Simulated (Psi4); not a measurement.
# NBrO (nitrosyl bromide) at B3LYP/6-31G(d) (spherical functions, sweep point 6)

Aim: the vertical ionisation energy of NBrO (nitrosyl bromide) at B3LYP/6-31G* (spherical functions, sweep point 6), from 2 runs. 

The results are computed with Psi4 1.11.

4 further runs of the same task are left out: 4 set aside as unsound or not needed.

## 1. The system as given

NBrO: 3 atoms, total charge 0, spin state singlet. SMILES: `O=NBr`. The shape is that of a GFN2-xTB optimisation.

Bond lengths: O1–N2 1.157 Å, N2–Br3 1.983 Å. Angles: O1–N2–Br3 116.9°.

## 2. A single-point energy at B3LYP/6-31G(d) (spherical functions, sweep point 6)

Contents of brno.dat:

```
memory 1.6 GB

molecule m {
  0 1
  O      1.77770316    -1.20664682     0.84816578
  N     -0.14127593    -1.09995289    -0.19558665
  Br    -1.63642723     2.30659971    -0.65257912
  units bohr
  symmetry c1
}

set globals {
  reference            rks
  puream               true
  scf_type             pk
  dft_radial_points    99
  dft_spherical_points 590
}

energy('b3lyp/6-31G*')
```

Started as:

```
$ psi4 brno.dat brno.out -n 1
```

brno.out:

```text
[...]
  Running in c1 symmetry.
[...]
  Nuclear repulsion =  145.618835837155189
[...]
  Multiplicity = 1
[...]
  Nalpha       = 25
  Nbeta        = 25
[...]
    Number of basis functions: 60
[...]
   @RKS iter   1: -2703.42665974339388   -1.44538e+00   2.47925e-02 DIIS/ADIIS
[...]
   @RKS iter  10: -2703.76247854300755   -3.62897e-08   5.86424e-07 DIIS
[...]
    Orbital Energies [Eh]
    ---------------------
    Doubly Occupied:
       1A   -482.826374     2A    -62.522519     3A    -56.341346
       4A    -56.338765     5A    -56.337893     6A    -19.302501
       7A    -14.547777     8A     -8.719622     9A     -6.548261
      10A     -6.538714    11A     -6.535873    12A     -2.642652
      13A     -2.640445    14A     -2.638242    15A     -2.630718
      16A     -2.630577    17A     -1.275781    18A     -0.819705
      19A     -0.687225    20A     -0.549636    21A     -0.540476
      22A     -0.524521    23A     -0.313220    24A     -0.304839
      25A     -0.285785
[...]
  @RKS Final Energy: -2703.76247854300755
   => Energetics <=
    Nuclear Repulsion Energy =            145.6188358371551885
    One-Electron Energy =               -4048.2534499859625612
    Two-Electron Energy =                1284.7174312469578581
    DFT Exchange-Correlation Energy =     -85.8452956411581027
    Empirical Dispersion Energy =           0.0000000000000000
    VV10 Nonlocal Energy =                  0.0000000000000000
    Total Energy =                      -2703.7624785430075463
[...]
 Multipole Moments:
 ------------------------------------------------------------------------------------
     Multipole            Electronic (a.u.)      Nuclear  (a.u.)        Total (a.u.)
 ------------------------------------------------------------------------------------
 L = 1.  Multiply by 2.5417464519 to convert [e a0] to [Debye]
 Dipole X            :         -3.1090312            3.3163289            0.2072977
 Dipole Y            :          3.9979318           -4.2751140           -0.2771822
 Dipole Z            :         -0.0000000           -0.0000000           -0.0000000
 Magnitude           :                                                    0.3461247
[...]
```

It took 4.2 s on 1 thread of AMD EPYC 9R14 (Zen 4), shared host; peak memory 0.47 GiB.

## 3. The doublet cation at the same level

Contents of job.in:

```
memory 1600 mb

molecule geom {
  1 2
  O      1.77770316    -1.20664682     0.84816578
  N     -0.14127593    -1.09995289    -0.19558665
  Br    -1.63642723     2.30659971    -0.65257912
  units au
  symmetry c1
}

set reference uks
set puream true
set scf_type pk
set dft_radial_points 99
set dft_spherical_points 590
set maxiter 150

energy_value, wavefunction = energy("b3lyp/6-31G*", return_wfn=True)
print_variables()
```

Started as:

```
$ psi4 -n 1 job.in job.out
```

job.out:

```text
[...]
  Running in c1 symmetry.
[...]
  Nuclear repulsion =  145.618835837155189
[...]
  Multiplicity = 2
[...]
  Nalpha       = 25
  Nbeta        = 24
[...]
    Number of basis functions: 60
[...]
   @UKS iter   1: -2703.06212567605508   -1.08085e+00   2.40998e-02 ADIIS/DIIS
[...]
   @UKS iter  15: -2703.36906214303053   -4.96698e-08   6.04936e-07 DIIS
[...]
   @S^2 Observed:                7.695406521E-01
[...]
    Orbital Energies [Eh]
    ---------------------
    Alpha Occupied:
       1A   -483.157125     2A    -62.850653     3A    -56.672996
       4A    -56.665782     5A    -56.665350     6A    -19.639125
       7A    -14.874913     8A     -9.047050     9A     -6.883870
      10A     -6.861229    11A     -6.860007    12A     -2.975561
      13A     -2.969925    14A     -2.969038    15A     -2.951803
      16A     -2.951794    17A     -1.590864    18A     -1.135207
      19A     -0.996323    20A     -0.865981    21A     -0.840490
      22A     -0.840026    23A     -0.614948    24A     -0.601223
      25A     -0.598540
    Alpha Virtual:
[...]
  @UKS Final Energy: -2703.36906214303053
   => Energetics <=
    Nuclear Repulsion Energy =            145.6188358371551885
    One-Electron Energy =               -4032.4301718878550673
    Two-Electron Energy =                1268.9700001210339906
    DFT Exchange-Correlation Energy =     -85.5277262133643461
    Empirical Dispersion Energy =           0.0000000000000000
    VV10 Nonlocal Energy =                  0.0000000000000000
    Total Energy =                      -2703.3690621430305328
[...]
 Multipole Moments:
 ------------------------------------------------------------------------------------
     Multipole            Electronic (a.u.)      Nuclear  (a.u.)        Total (a.u.)
 ------------------------------------------------------------------------------------
 L = 1.  Multiply by 2.5417464519 to convert [e a0] to [Debye]
 Dipole X            :         -2.7970034            3.3163289            0.5193255
 Dipole Y            :          3.6198935           -4.2751140           -0.6552205
 Dipole Z            :          0.0000000           -0.0000000            0.0000000
 Magnitude           :                                                    0.8360699
[...]
```

It took 7.5 s on 1 thread of AMD EPYC 9R14 (Zen 4), shared host; peak memory 0.47 GiB.

## 4. Summary of results

At B3LYP/6-31G* (spherical functions, sweep point 6):

| quantity | value |
| --- | --- |
| singlet NBrO: total energy | -2703.76248 Eh |
| singlet NBrO: dipole moment | 0.88 D |
| singlet NBrO: HOMO energy | -7.78 eV |
| singlet NBrO: LUMO energy | -3.69 eV |
| singlet NBrO: HOMO–LUMO gap | 4.09 eV |
| doublet cation: total energy | -2703.36906 Eh |
| doublet cation: HOMO energy (highest over α and β) | -15.88 eV |
| doublet cation: LUMO energy (lowest over α and β) | -13.64 eV |
| doublet cation: ⟨S²⟩ | 0.770 |
| vertical ionisation energy (to the doublet cation) | 10.705 eV |

Removing an electron at fixed nuclei costs 10.71 eV (247 kcal/mol). The negative HOMO energy of the first species, 7.78 eV, lies 2.93 eV below that difference.
